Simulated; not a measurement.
# P24N: the cost of one run

Computed with an electronic-structure code (DFT PBE+D3(BJ), scalar-relativistic, plane waves, PAW, unless a step's input says otherwise).

3 further runs of the same task are left out: 1 that didn't finish, 2 set aside as unsound or not needed.

### Step 1. The system as given

It takes space group Cmce (No. 64, orthorhombic). The conventional cell has a = 3.323 Å, b = 10.192 Å, c = 4.167 Å, α = 90.00°, β = 90.00°, γ = 90.00°. Around P (site symmetry m) lie 3 P at 2.23 to 2.25 Å.

Coordinates:

```
CELL_PARAMETERS angstrom
1.66126 -5.09576 0.00000
1.66126 5.09576 0.00000
0.00000 0.00000 4.16686
ATOMIC_POSITIONS crystal
P 0.10638 0.89362 0.92810
P 0.60638 0.39362 0.57190
P 0.89362 0.10638 0.07190
P 0.39362 0.60638 0.42810
```

It is the result of an earlier relaxation at this level (volume 17.64 Å³/atom; gap on the mesh: none (metal)).

### Step 2. The defect cell, relaxed

The supercell's rows are 2 1 -1; -2 -1 -1; 1 2 1 in vectors of the relaxed cell. Atom 25 is the N that will move.

The input, input.yaml:

```yaml
crystal:
  lattice:
    - [4.9837863878, -5.0957603402, -4.1668625431]
    - [-4.9837863878, 5.0957603402, -4.1668625431]
    - [4.9837863878, 5.0957603402, 4.1668625431]
  atoms:
    - { symbol: P, position: [0.2026180721, 0.429571066, 0.5602863272] }
    - { symbol: P, position: [0.7026180721, 0.929571066, 0.5602863272] }
    - { symbol: P, position: [0.8692847388, 0.429571066, 0.2269529939] }
    - { symbol: P, position: [0.5359514054, 0.429571066, 0.8936196606] }
    - { symbol: P, position: [0.0359514054, 0.929571066, 0.8936196606] }
    - { symbol: P, position: [0.3692847388, 0.929571066, 0.2269529939] }
    - { symbol: P, position: [0.3807152612, 0.1076682551, 0.0602863272] }
    - { symbol: P, position: [0.8807152612, 0.6076682551, 0.0602863272] }
    - { symbol: P, position: [0.0473819279, 0.1076682551, 0.7269529939] }
    - { symbol: P, position: [0.7140485946, 0.1076682551, 0.3936196606] }
    - { symbol: P, position: [0.2140485946, 0.6076682551, 0.3936196606] }
    - { symbol: P, position: [0.5473819279, 0.6076682551, 0.7269529939] }
    - { symbol: P, position: [0.6307152612, 0.070428934, 0.7730470061] }
    - { symbol: P, position: [0.1307152612, 0.570428934, 0.7730470061] }
    - { symbol: P, position: [0.2973819279, 0.070428934, 0.4397136728] }
    - { symbol: P, position: [0.9640485946, 0.070428934, 0.1063803394] }
    - { symbol: P, position: [0.4640485946, 0.570428934, 0.1063803394] }
    - { symbol: P, position: [0.7973819279, 0.570428934, 0.4397136728] }
    - { symbol: P, position: [0.4526180721, 0.3923317449, 0.2730470061] }
    - { symbol: P, position: [0.9526180721, 0.8923317449, 0.2730470061] }
    - { symbol: P, position: [0.1192847388, 0.3923317449, 0.9397136728] }
    - { symbol: P, position: [0.7859514054, 0.3923317449, 0.6063803394] }
    - { symbol: P, position: [0.2859514054, 0.8923317449, 0.6063803394] }
    - { symbol: P, position: [0.6192847388, 0.8923317449, 0.9397136728] }
    - { symbol: "N", position: [0.7456630544, 0.7540681038, 0.0049930873] }
basis:
  ecutwfc: 420
  xc_grid: 2
kpoints:
  mp_grid: { grid: [4, 4, 4], shift: [0.5, 0.5, 0.5] }
hamiltonian:
  xc: pbe
  dispersion: d3bj
scf:
  occupations: { method: gaussian, width: 0.1 }
output:
  forces: true
  stress: false
  eigenvalues: true
relax:
  adjacent_minimum: "off"
  f_tol: 0.02
  max_steps: 60
```

The run is started by

```bash
$ dft run input.yaml --threads 4 --pin off --max-ram 10240MiB --backend cpu --events-out ev --progress --plain --runs-dir out
```

What time and memory should one allow on 4 threads of Oxide Virtual Turin-like (Zen 5), shared host?

About 12 min, with a peak of 1.7 GiB.
